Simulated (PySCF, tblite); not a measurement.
# C₈H₄F₃N: changes of charge, part 4 of 4

tblite 0.8.0 and PySCF 2.14.0. Atoms count from 0. The steps go on from the part before.

## (24) Single point (C8H4F3N): TPSSh-D3(BJ)/ma-def2-SVP

Geometry: PBE0-D3(BJ)/ma-def2-SVP, that of another charge or spin state.

The job: settings as JSON, then the geometry in Å.

```
{"job": {"kind": "sp", "xc": "TPSSh", "basis": "ma-def2-SVP", "d3": "d3bj", "grid": 3, "scf": {"diis_space": 4}}, "charge": 0, "multiplicity": 1}
N      3.382530    -1.918932    -1.343242
C      2.513884    -1.244236    -0.926245
C      1.485250    -0.432492    -0.427094
C      1.737816     0.910826     0.069114
C      0.693292     1.675609     0.552101
C     -0.632639     1.207707     0.588392
C     -0.880835    -0.122755     0.098895
C     -2.268205    -0.637361     0.122266
F     -2.392432    -1.899964    -0.328136
F     -3.125676     0.108363    -0.627479
F     -2.818424    -0.630555     1.366109
C      0.144207    -0.905235    -0.388779
H      2.756903     1.302775     0.055255
H      0.907841     2.684549     0.921354
H     -1.445738     1.822706     0.975750
H     -0.072114    -1.910732    -0.755101
```

What it wrote:

```text
final grid: 208864 points
cycle   1  E = -660.9391095689  dE =  1.780e+00  |g| = 9.103e-01  |ddm| = 1.089e+01
cycle   2  E = -660.5149681178  dE =  4.241e-01  |g| = 1.744e+00  |ddm| = 5.330e+00
cycle   3  E = -661.0604909329  dE = -5.455e-01  |g| = 3.862e-01  |ddm| = 3.656e+00
cycle   4  E = -661.0930816378  dE = -3.259e-02  |g| = 1.027e-01  |ddm| = 6.908e-01
cycle   5  E = -661.0949373406  dE = -1.856e-03  |g| = 4.332e-02  |ddm| = 2.225e-01
cycle   6  E = -661.0953829565  dE = -4.456e-04  |g| = 1.350e-02  |ddm| = 1.098e-01
cycle   7  E = -661.0954350882  dE = -5.213e-05  |g| = 3.561e-03  |ddm| = 3.124e-02
cycle   8  E = -661.0954364676  dE = -1.379e-06  |g| = 3.149e-03  |ddm| = 1.453e-02
cycle   9  E = -661.0954377795  dE = -1.312e-06  |g| = 1.957e-03  |ddm| = 7.434e-03
cycle  10  E = -661.0954385448  dE = -7.653e-07  |g| = 7.567e-04  |ddm| = 3.460e-03
cycle  11  E = -661.0954385898  dE = -4.493e-08  |g| = 5.055e-04  |ddm| = 2.158e-03
cycle  12  E = -661.0954386202  dE = -3.038e-08  |g| = 3.816e-04  |ddm| = 1.526e-03
cycle  13  E = -661.0954386599  dE = -3.975e-08  |g| = 1.203e-04  |ddm| = 9.368e-04
cycle  14  E = -661.0954386570  dE =  2.948e-09  |g| = 1.703e-04  |ddm| = 4.173e-04
cycle  15  E = -661.0954386611  dE = -4.168e-09  |g| = 1.016e-04  |ddm| = 3.366e-04
cycle  16  E = -661.0954386630  dE = -1.851e-09  |g| = 4.257e-05  |ddm| = 1.890e-04
converged SCF energy = -661.0954386630
```

It took 80 s on 1 thread of Arm Neoverse V1, shared host; peak memory 1.2 GiB.

## (25) Single point (C8H4F3N− (doublet), [N-]=[C]c1cccc(C(F)(F)F)c1): TPSSh-D3(BJ)/ma-def2-SVP

Geometry: PBE0-D3(BJ)/ma-def2-SVP.

Settings changed since step 24:

```diff
@@ -1,2 +1,2 @@
-{"job": {"kind": "sp", "xc": "TPSSh", "basis": "ma-def2-SVP", "d3": "d3bj", "grid": 3, "scf": {"diis_space": 4}}, "charge": 0, "multiplicity": 1}
+{"job": {"kind": "sp", "xc": "TPSSh", "basis": "ma-def2-SVP", "d3": "d3bj", "grid": 3, "scf": {"diis_space": 4}}, "charge": -1, "multiplicity": 2}
 N      3.382530    -1.918932    -1.343242
```

What it wrote:

```text
final grid: 208864 points
cycle   1  E = -660.9334582835  dE =  1.786e+00  |g| = 6.795e-01  |ddm| = 7.732e+00
cycle   2  E = -660.5464843461  dE =  3.870e-01  |g| = 1.194e+00  |ddm| = 4.815e+00
cycle   3  E = -661.0984729378  dE = -5.520e-01  |g| = 2.370e-01  |ddm| = 3.651e+00
cycle   4  E = -661.1241883211  dE = -2.572e-02  |g| = 8.740e-02  |ddm| = 5.770e-01
cycle   5  E = -661.1271821709  dE = -2.994e-03  |g| = 3.739e-02  |ddm| = 2.186e-01
cycle   6  E = -661.1277882474  dE = -6.061e-04  |g| = 1.557e-02  |ddm| = 1.090e-01
cycle   7  E = -661.1279167063  dE = -1.285e-04  |g| = 5.884e-03  |ddm| = 4.354e-02
cycle   8  E = -661.1279378386  dE = -2.113e-05  |g| = 4.351e-03  |ddm| = 2.627e-02
cycle   9  E = -661.1279487078  dE = -1.087e-05  |g| = 1.354e-03  |ddm| = 1.154e-02
cycle  10  E = -661.1279509698  dE = -2.262e-06  |g| = 1.084e-03  |ddm| = 7.775e-03
cycle  11  E = -661.1279512615  dE = -2.917e-07  |g| = 1.220e-03  |ddm| = 4.415e-03
cycle  12  E = -661.1279518166  dE = -5.552e-07  |g| = 7.691e-04  |ddm| = 3.074e-03
cycle  13  E = -661.1279522171  dE = -4.005e-07  |g| = 4.193e-04  |ddm| = 2.834e-03
cycle  14  E = -661.1279522870  dE = -6.992e-08  |g| = 2.948e-04  |ddm| = 1.314e-03
cycle  15  E = -661.1279523702  dE = -8.313e-08  |g| = 1.456e-04  |ddm| = 1.217e-03
cycle  16  E = -661.1279523817  dE = -1.156e-08  |g| = 1.404e-04  |ddm| = 5.523e-04
cycle  17  E = -661.1279523884  dE = -6.652e-09  |g| = 1.317e-04  |ddm| = 4.878e-04
cycle  18  E = -661.1279524003  dE = -1.195e-08  |g| = 5.949e-05  |ddm| = 4.137e-04
cycle  19  E = -661.1279524019  dE = -1.563e-09  |g| = 6.489e-05  |ddm| = 2.704e-04
converged SCF energy = -661.1279524019
```

Run time: 3 min. Hardware: 1 thread of Arm Neoverse V1, shared host; peak memory 1.2 GiB.

## (26) Single point (C₈H₄F₃N): TPSSh-D3(BJ)/ma-def2-SVP in dimethylsulfoxide

Geometry: PBE0-D3(BJ)/ma-def2-SVP.

The job: settings as JSON, then the geometry in Å.

```
{"job": {"kind": "sp", "xc": "TPSSh", "basis": "ma-def2-SVP", "d3": "d3bj", "grid": 3, "solvent": "dimethylsulfoxide", "scf": {"diis_space": 4}}, "charge": 0, "multiplicity": 1}
N      3.341997    -1.973502    -1.293643
C      2.494959    -1.296382    -0.884878
C      1.449368    -0.458049    -0.377317
C      1.756617     0.804108     0.149557
C      0.737658     1.612304     0.644076
C     -0.582705     1.171700     0.616678
C     -0.885520    -0.087294     0.091564
C     -2.325629    -0.526560     0.024521
F     -2.442518    -1.844682    -0.150120
F     -2.963489     0.066895    -0.994662
F     -2.989876    -0.205003     1.140599
C      0.121699    -0.906467    -0.407097
H      2.794462     1.141438     0.169243
H      0.975492     2.594492     1.057038
H     -1.382599     1.803784     1.007840
H     -0.114060    -1.890004    -0.815478
```

What it wrote:

```text
final grid: 208864 points
cycle   1  E = -660.9649183005  dE =  1.917e+00  |g| = 8.902e-01  |ddm| = 1.140e+01
cycle   2  E = -660.6723183846  dE =  2.926e-01  |g| = 1.544e+00  |ddm| = 5.225e+00
cycle   3  E = -661.0961583786  dE = -4.238e-01  |g| = 2.617e-01  |ddm| = 3.490e+00
cycle   4  E = -661.1104625497  dE = -1.430e-02  |g| = 9.316e-02  |ddm| = 4.627e-01
cycle   5  E = -661.1121718348  dE = -1.709e-03  |g| = 2.779e-02  |ddm| = 1.717e-01
cycle   6  E = -661.1123451015  dE = -1.733e-04  |g| = 8.014e-03  |ddm| = 7.379e-02
cycle   7  E = -661.1123611430  dE = -1.604e-05  |g| = 2.945e-03  |ddm| = 2.004e-02
cycle   8  E = -661.1123618384  dE = -6.955e-07  |g| = 2.842e-03  |ddm| = 1.141e-02
cycle   9  E = -661.1123632715  dE = -1.433e-06  |g| = 1.038e-03  |ddm| = 5.899e-03
cycle  10  E = -661.1123634656  dE = -1.941e-07  |g| = 5.263e-04  |ddm| = 1.957e-03
cycle  11  E = -661.1123635030  dE = -3.746e-08  |g| = 2.727e-04  |ddm| = 1.346e-03
cycle  12  E = -661.1123635096  dE = -6.524e-09  |g| = 2.012e-04  |ddm| = 8.272e-04
cycle  13  E = -661.1123635206  dE = -1.106e-08  |g| = 6.178e-05  |ddm| = 4.708e-04
cycle  14  E = -661.1123635199  dE =  7.512e-10  |g| = 8.689e-05  |ddm| = 2.213e-04
converged SCF energy = -661.1123635199
```

Wall time 72 s (1 thread of Arm Neoverse V1, shared host); peak memory 1.2 GiB.

## (27) Single point (C8H4F3N− (doublet), [N-]=[C]c1cccc(C(F)(F)F)c1): TPSSh-D3(BJ)/ma-def2-SVP in dimethylsulfoxide

Geometry: PBE0-D3(BJ)/ma-def2-SVP.

The job: settings as JSON, then the geometry in Å.

```
{"job": {"kind": "sp", "xc": "TPSSh", "basis": "ma-def2-SVP", "d3": "d3bj", "grid": 3, "solvent": "dimethylsulfoxide", "scf": {"diis_space": 4}}, "charge": -1, "multiplicity": 2}
N      3.382530    -1.918932    -1.343242
C      2.513884    -1.244236    -0.926245
C      1.485250    -0.432492    -0.427094
C      1.737816     0.910826     0.069114
C      0.693292     1.675609     0.552101
C     -0.632639     1.207707     0.588392
C     -0.880835    -0.122755     0.098895
C     -2.268205    -0.637361     0.122266
F     -2.392432    -1.899964    -0.328136
F     -3.125676     0.108363    -0.627479
F     -2.818424    -0.630555     1.366109
C      0.144207    -0.905235    -0.388779
H      2.756903     1.302775     0.055255
H      0.907841     2.684549     0.921354
H     -1.445738     1.822706     0.975750
H     -0.072114    -1.910732    -0.755101
```

What it wrote:

```text
final grid: 208864 points
cycle   1  E = -661.0164093403  dE =  1.703e+00  |g| = 6.720e-01  |ddm| = 7.761e+00
cycle   2  E = -660.7245423160  dE =  2.919e-01  |g| = 1.116e+00  |ddm| = 3.450e+00
cycle   3  E = -661.1887293458  dE = -4.642e-01  |g| = 1.612e-01  |ddm| = 2.343e+00
cycle   4  E = -661.1990257517  dE = -1.030e-02  |g| = 7.938e-02  |ddm| = 3.718e-01
cycle   5  E = -661.2016752004  dE = -2.649e-03  |g| = 2.539e-02  |ddm| = 1.512e-01
cycle   6  E = -661.2019755767  dE = -3.004e-04  |g| = 8.824e-03  |ddm| = 6.442e-02
cycle   7  E = -661.2020202939  dE = -4.472e-05  |g| = 3.777e-03  |ddm| = 2.578e-02
cycle   8  E = -661.2020338839  dE = -1.359e-05  |g| = 2.359e-03  |ddm| = 1.518e-02
cycle   9  E = -661.2020383364  dE = -4.453e-06  |g| = 1.234e-03  |ddm| = 7.918e-03
cycle  10  E = -661.2020403546  dE = -2.018e-06  |g| = 1.024e-03  |ddm| = 6.748e-03
cycle  11  E = -661.2020406186  dE = -2.640e-07  |g| = 1.028e-03  |ddm| = 3.173e-03
cycle  12  E = -661.2020410802  dE = -4.616e-07  |g| = 5.668e-04  |ddm| = 2.370e-03
cycle  13  E = -661.2020413114  dE = -2.312e-07  |g| = 3.339e-04  |ddm| = 1.935e-03
cycle  14  E = -661.2020413846  dE = -7.319e-08  |g| = 2.036e-04  |ddm| = 9.141e-04
cycle  15  E = -661.2020414341  dE = -4.951e-08  |g| = 1.098e-04  |ddm| = 7.852e-04
cycle  16  E = -661.2020414437  dE = -9.662e-09  |g| = 1.280e-04  |ddm| = 4.675e-04
cycle  17  E = -661.2020414501  dE = -6.403e-09  |g| = 9.984e-05  |ddm| = 3.554e-04
converged SCF energy = -661.2020414501
```

Run time: 2.7 min. Hardware: 1 thread of Arm Neoverse V1, shared host; peak memory 1.2 GiB.

## (28) Changes of charge: TPSSh-D3(BJ)/ma-def2-SVP

This step combines the energies above: geometries from PBE0-D3(BJ)/ma-def2-SVP, zero-point and thermal terms from GFN2-xTB.

The job: settings as JSON, then the geometry in Å.

```
{"job": {"kind": "rx", "dirs": [-1], "geom": {"xc": "PBE0", "basis": "ma-def2-SVP", "d3": "d3bj", "grid": 1}, "level": {"xc": "TPSSh", "basis": "ma-def2-SVP", "d3": "d3bj", "grid": 3, "scf": {"diis_space": 4}, "solvents": ["dimethylsulfoxide"]}}, "charge": 0, "multiplicity": 1}
N      3.341997    -1.973502    -1.293643
C      2.494959    -1.296382    -0.884878
C      1.449368    -0.458049    -0.377317
C      1.756617     0.804108     0.149557
C      0.737658     1.612304     0.644076
C     -0.582705     1.171700     0.616678
C     -0.885520    -0.087294     0.091564
C     -2.325629    -0.526560     0.024521
F     -2.442518    -1.844682    -0.150120
F     -2.963489     0.066895    -0.994662
F     -2.989876    -0.205003     1.140599
C      0.121699    -0.906467    -0.407097
H      2.794462     1.141438     0.169243
H      0.975492     2.594492     1.057038
H     -1.382599     1.803784     1.007840
H     -0.114060    -1.890004    -0.815478
```

Output (the driver's rows laid out field by field):

```text
ionisation and electron attachment, TPSSh-D3(BJ)/ma-def2-SVP // PBE0-D3(BJ)/ma-def2-SVP

row 1
  change                  reduction
  charge                  -1
  multiplicity            2
  vertical_ev             0.4651
  vertical_s2             0.76
  formula                 C8H4F3N
  smiles                  [N-]=[C]c1cccc(C(F)(F)F)c1
  kept                    yes
  pieces                  1
  point_group             C1
  adiabatic_electronic_ev 0.7432
  adiabatic_ev            0.8503
  free_energy_ev          0.8701
  s2                      0.762
  bonds_moved             2 3 1.402 1.454; 5 6 1.397 1.439; 1 2 1.433 1.402; 6 7 1.507 1.48
  spin_on                 5 C 0.404; 3 C 0.261; 2 C 0.205; 0 N 0.171
  charge_moved            0 N -0.187; 5 C -0.164; 2 C -0.12; 3 C -0.109
  vertical_back_ev        0.8847
  relaxation_parent_ev    0.1416
  relaxation_ion_ev       0.2781
  reorganisation_ev       0.4197
  solution                solvent dimethylsulfoxide, absolute_potential_v 2.5672, solvation_parent_kj -30.78, solvation_ion_kj -194.52
```

Wall time 13 min (1 thread of Arm Neoverse V1, shared host); peak memory 1.2 GiB.

Energy taken up on oxidation, or given off on reduction (eV; adiabatic with zero-point energy):

```csv
change,product,vertical,adiabatic,free energy,reorganisation,⟨S²⟩
reduction (multiplicity 2),[N-]=[C]c1cccc(C(F)(F)F)c1,0.47,0.85,0.87,0.42,0.76
```

On reduction to multiplicity 2 charge changes most on N0 (-0.19 e), C5 (-0.16 e), C2 (-0.12 e); the spin sits on C5 (0.40), C3 (0.26), C2 (0.20); the bond C2–C3 goes from 1.402 to 1.454 Å; the absolute potential is 2.57 V in dimethylsulfoxide.

## (29) Results

This closing draws on all 4 parts.

| quantity | value |
| --- | --- |
| strongest single infrared mode (GFN2-xTB) | 1037 cm⁻¹, 314 km/mol |
| zero-point energy (GFN2-xTB) | 62.4 kcal/mol |
| point group | C1 |
| rotational constants (main isotopes) | 1.80, 0.58, 0.48 GHz |
| surface potential, least and greatest | -1.56 V and 1.52 V |
| electron affinity (wB97X-D3(BJ)/ma-def2-SVP) | vertical 0.47 eV, adiabatic 0.81 eV |
| electron affinity (B3LYP-D3(BJ)/ma-def2-SVP) | vertical 0.54 eV, adiabatic 0.91 eV |
| electron affinity (TPSSh-D3(BJ)/ma-def2-SVP) | vertical 0.47 eV, adiabatic 0.85 eV |

In words: No mode is imaginary among the 42: a minimum at this level. The strongest single mode, at 1037 cm⁻¹, moves mainly C7. Unscaled tight-binding wavenumbers are off by several per cent, some by more. Its intensities can rank the bands wrongly. Relaxing lowered the energy by 0.049 eV in 7 steps; the close pair that moved most is C1–C2, from 1.417 to 1.433 Å (PBE0/ma-def2-SVP). At wB97X-D3(BJ)/ma-def2-SVP, relaxation with the zero-point term after reduction moves the energy given off from 0.47 eV (vertical) to 0.81 eV (adiabatic, with zero-point energy).
